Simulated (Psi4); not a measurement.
# TPSS/def2-SVP run of Si2H2OF2 (SMILES F[Si]1(F)O[SiH2]1)

What is the vertical singlet–triplet gap of Si2H2OF2 at TPSS/def2-SVP? 

The calculation is run with Psi4 1.11.

### Step 1. The system as given

Si2H2OF2: 7 atoms, total charge 0, spin state singlet. As SMILES, `F[Si]1(F)O[SiH2]1`. The coordinates come from a PBE0-D4/def2-TZVP relaxation.

Bond lengths: F1–Si2 1.578 Å, Si2–F3 1.578 Å, Si2–O4 1.648 Å, Si2–Si5 2.174 Å, O4–Si5 1.718 Å, Si5–H6 1.482 Å, Si5–H7 1.482 Å. Some angles: F1–Si2–F3 105.1°, F1–Si2–O4 114.7°, F1–Si2–Si5 127.3°, F3–Si2–O4 114.7°, F3–Si2–Si5 127.3°, O4–Si2–Si5 51.2°, Si2–O4–Si5 80.4°, Si2–Si5–O4 48.4°, Si2–Si5–H6 124.7°, Si2–Si5–H7 124.7°.

### Step 2. The energy at TPSS/def2-SVP

Contents of f2h2osi2.json:

```json
{
 "schema_name": "qcschema_input",
 "schema_version": 1,
 "molecule": {
  "schema_name": "qcschema_molecule",
  "schema_version": 2,
  "symbols": ["F", "Si", "F", "O", "Si", "H", "H"],
  "geometry": [0.80162182, -3.04642749, 3.20081811, 0.07162062, -1.938859, 0.52931229, -0.36698481, -4.32369337, -1.20772397, 2.08531278, 0.14720967, -0.60868078, -0.57598852, 2.00046408, -0.43992824, -0.3822916, 4.13623254, 1.36060281, -1.51707213, 2.8965722, -2.92057173],
  "molecular_charge": 0,
  "molecular_multiplicity": 1,
  "fix_symmetry": "c1",
  "fix_com": true,
  "fix_orientation": true
 },
 "driver": "energy",
 "model": {
  "method": "tpss",
  "basis": "def2-SVP"
 },
 "keywords": {
  "puream": true,
  "e_convergence": 1e-09,
  "d_convergence": 1e-08,
  "scf_type": "pk",
  "dft_radial_points": 99,
  "dft_spherical_points": 590
 }
}
```

The run is started by

```bash
$ psi4 --qcschema f2h2osi2.json -n 1 --memory 2200MB
```

stdout:

```text
Psi4 1.11 release

   => Loading Basis Set <=

    Name: DEF2-SVP
    Role: ORBITAL
    Keyword: BASIS

         ---------------------------------------------------------
                                   SCF
                              RKS Reference
                        1 Threads,   2098 MiB Core
         ---------------------------------------------------------

  ==> Geometry <==

    Molecular point group: c1
    Full point group: C1

    Geometry (in Bohr), charge = 0, multiplicity = 1:

       Center              X                  Y                   Z               Mass
    ------------   -----------------  -----------------  -----------------  -----------------
         F            0.801621820000    -3.046427490000     3.200818110000    18.998403162730
         SI           0.071620620000    -1.938859000000     0.529312290000    27.976926534650
         F           -0.366984810000    -4.323693370000    -1.207723970000    18.998403162730
         O            2.085312780000     0.147209670000    -0.608680780000    15.994914619570
         SI          -0.575988520000     2.000464080000    -0.439928240000    27.976926534650
         H           -0.382291600000     4.136232540000     1.360602810000     1.007825032230
         H           -1.517072130000     2.896572200000    -2.920571730000     1.007825032230

  Running in c1 symmetry.

  Rotational constants: A =      0.19697  B =      0.06696  C =      0.05783 [cm^-1]
  Rotational constants: A =   5905.01868  B =   2007.26714  C =   1733.66681 [MHz]
  Nuclear repulsion =  309.676526495094549

  Charge       = 0
  Multiplicity = 1
  Electrons    = 56
  Nalpha       = 28
  Nbeta        = 28

  ==> Algorithm <==

  SCF Algorithm Type is PK.
  DIIS enabled.
  MOM disabled.
  Fractional occupation disabled.
  Guess Type is SAD.
  Energy threshold   = 1.00e-09
  Density threshold  = 1.00e-08
  Integral threshold = 1.00e-12

  ==> Primary Basis <==

  Basis Set: DEF2-SVP
    Blend: DEF2-SVP
    Number of shells: 40
    Number of basis functions: 88
    Number of Cartesian functions: 93
    Spherical Harmonics?: true
    Max angular momentum: 2

  ==> DFT Potential <==

   => LibXC <=

    Version 7.1.2

   => Composite Functional: TPSS <=

    TPSS Meta-GGA XC Functional

    Deriv               =              1
    GGA                 =           TRUE
    Meta                =           TRUE

    Exchange Hybrid     =          FALSE
    MP2 Hybrid          =          FALSE

   => Exchange Functionals <=

    1.0000   XC_MGGA_X_TPSS

   => Correlation Functionals <=

    1.0000   XC_MGGA_C_TPSS

   => LibXC Density Thresholds  <==

    XC_MGGA_C_TPSS:  1.00E-15
    XC_MGGA_X_TPSS:  1.00E-15

   => Molecular Quadrature <=

    Radial Scheme          =       TREUTLER
    Pruning Scheme         =           NONE
    Nuclear Scheme         =       TREUTLER

    Blocking Scheme        =         OCTREE
    BS radius alpha        =              1
    Pruning alpha          =              1
    Radial Points          =             99
    Spherical Points       =            590
    Total Points           =         388336
    Total Blocks           =           2787
    Max Points             =            256
    Max Functions          =             85
    Weights Tolerance      =       1.00E-15

  ==> Integral Setup <==

  Using in-core PK algorithm.
   Calculation information:
      Number of atoms:                   7
      Number of AO shells:              40
      Number of primitives:             82
      Number of atomic orbitals:        93
      Number of basis functions:        88

      Integral cutoff                 1.00e-12
      Number of threads:                 1

  Performing in-core PK
  Using 15338972 doubles for integral storage.
  We computed 279104 shell quartets total.
  Whereas there are 336610 unique shell quartets.

  ==> DiskJK: Disk-Based J/K Matrices <==

    J tasked:                  Yes
    K tasked:                   No
    wK tasked:                  No
    Memory [MiB]:              457
    Schwarz Cutoff:          1E-12

  Cached 50.0% of DFT collocation blocks in 0.887 [GiB].

  Minimum eigenvalue in the overlap matrix is 9.0875089486E-03.
  Reciprocal condition number of the overlap matrix is 2.0244729155E-03.
    Using symmetric orthogonalization.

  ==> Pre-Iterations <==

  SCF Guess: Superposition of Atomic Densities via on-the-fly atomic UHF (no occupation information).

   -------------------------
    Irrep   Nso     Nmo
   -------------------------
     A         88      88
   -------------------------
    Total      88      88
   -------------------------

  ==> Iterations <==

                        Total Energy        Delta E     RMS |[F,P]|

   @RKS iter SAD:  -854.62423863781885   -8.54624e+02   0.00000e+00
   @RKS iter   1:  -854.63185618121634   -7.61754e-03   9.46774e-03 ADIIS/DIIS
   @RKS iter   2:  -852.97161649270151    1.66024e+00   2.28952e-02 ADIIS/DIIS
   @RKS iter   3:  -854.85958180549301   -1.88797e+00   3.44457e-03 ADIIS/DIIS
   @RKS iter   4:  -854.88329221337187   -2.37104e-02   2.25031e-03 ADIIS/DIIS
   @RKS iter   5:  -854.89622495172159   -1.29327e-02   4.44717e-04 ADIIS/DIIS
   @RKS iter   6:  -854.89699128440668   -7.66333e-04   1.28359e-04 ADIIS/DIIS
   @RKS iter   7:  -854.89705980577764   -6.85214e-05   3.80104e-05 DIIS
   @RKS iter   8:  -854.89706611147710   -6.30570e-06   8.44574e-06 DIIS
   @RKS iter   9:  -854.89706636887536   -2.57398e-07   1.03701e-06 DIIS
   @RKS iter  10:  -854.89706637374707   -4.87171e-09   1.32561e-07 DIIS
   @RKS iter  11:  -854.89706637382187   -7.48059e-11   3.30643e-08 DIIS
   @RKS iter  12:  -854.89706637382267   -7.95808e-13   2.30856e-08 DIIS
   @RKS iter  13:  -854.89706637382392   -1.25056e-12   1.40803e-09 DIIS
  Energy and wave function converged.

  ==> Post-Iterations <==

   Electrons on quadrature grid:
      Ntotal   =   55.9999925938 ; deviation = -7.406e-06

    Orbital Energies [Eh]
    ---------------------

    Doubly Occupied:

       1A    -65.766481     2A    -65.716427     3A    -24.431679
       4A    -24.431660     5A    -18.908822     6A     -5.202841
       7A     -5.160754     8A     -3.582984     9A     -3.582430
      10A     -3.580050    11A     -3.541875    12A     -3.538505
      13A     -3.537073    14A     -1.124060    15A     -1.102653
      16A     -0.934991    17A     -0.514133    18A     -0.505779
      19A     -0.452813    20A     -0.432374    21A     -0.419635
      22A     -0.389380    23A     -0.389156    24A     -0.381229
      25A     -0.368130    26A     -0.360308    27A     -0.298644
      28A     -0.238445

    Virtual:

      29A     -0.071341    30A     -0.008680    31A     -0.000106
      32A      0.035514    33A      0.063135    34A      0.132188
      35A      0.144314    36A      0.164465    37A      0.244535
      38A      0.275936    39A      0.310862    40A      0.362009
      41A      0.365870    42A      0.390674    43A      0.402370
      44A      0.421268    45A      0.470278    46A      0.478168
      47A      0.519886    48A      0.521434    49A      0.572325
      50A      0.654543    51A      0.731886    52A      0.782337
      53A      0.792092    54A      0.901880    55A      0.950141
      56A      1.010603    57A      1.030862    58A      1.100049
      59A      1.156107    60A      1.167815    61A      1.172235
      62A      1.245658    63A      1.269305    64A      1.278290
      65A      1.481391    66A      1.488716    67A      1.550222
      68A      1.572539    69A      1.627982    70A      1.717793
      71A      1.773353    72A      2.017779    73A      2.195600
      74A      2.638771    75A      2.643127    76A      2.664737
      77A      2.939716    78A      2.982884    79A      2.983697
      80A      2.987816    81A      3.003425    82A      3.003686
      83A      3.061784    84A      3.123047    85A      3.135156
      86A      3.263642    87A      3.462281    88A      3.568403

    Final Occupation by Irrep:
              A
    DOCC [    28 ]
    NA   [    28 ]
    NB   [    28 ]

  @RKS Final Energy:  -854.89706637382392

   => Energetics <=

    Nuclear Repulsion Energy =            309.6765264950945493
    One-Electron Energy =               -1802.0289185778028695
    Two-Electron Energy =                 709.7874682417440226
    DFT Exchange-Correlation Energy =     -72.3321425328596632
    Empirical Dispersion Energy =           0.0000000000000000
    VV10 Nonlocal Energy =                  0.0000000000000000
    Total Energy =                       -854.8970663738239182

Computation Completed

Properties will be evaluated at   0.000000,   0.000000,   0.000000 [a0]

Properties computed using the SCF density matrix

 Multipole Moments:

 ------------------------------------------------------------------------------------
     Multipole            Electronic (a.u.)      Nuclear  (a.u.)        Total (a.u.)
 ------------------------------------------------------------------------------------

 L = 1.  Multiply by 2.5417464519 to convert [e a0] to [Debye]
 Dipole X            :        -12.1580207           11.6337210           -0.5242997
 Dipole Y            :         57.8582770          -57.2581345            0.6001425
 Dipole Z            :        -12.7945942           12.7598088           -0.0347854
 Magnitude           :                                                    0.7976661

 ------------------------------------------------------------------------------------

	total time  =         23 seconds =       0.38 minutes

    Psi4 run time: 0:00:23.66
```

The result, in JSON:

```text
{
 "driver": "energy",
 "model": {
  "method": "tpss",
  "basis": "def2-SVP"
 },
 "success": true,
 "return_result": -854.8970663738239,
 "properties": {
  "calcinfo_nbasis": 88,
  "calcinfo_nmo": 88,
  "calcinfo_nalpha": 28,
  "calcinfo_nbeta": 28,
  "calcinfo_natom": 7,
  "nuclear_repulsion_energy": 309.67652649509455,
  "return_energy": -854.8970663738239,
  "scf_one_electron_energy": -1802.0289185778029,
  "scf_two_electron_energy": 709.787468241744,
  "scf_xc_energy": -72.33214253285966,
  "scf_dipole_moment": [-0.5242997431480099, 0.6001424802392847, -0.034785356569726034],
  "scf_total_energy": -854.8970663738239,
  "scf_iterations": 13
 }
}
```

Run time: 25 s. Hardware: 1 thread of Intel Xeon 6975P-C (Granite Rapids), shared host; peak memory 1.3 GiB.

[end of part 1 of 2]
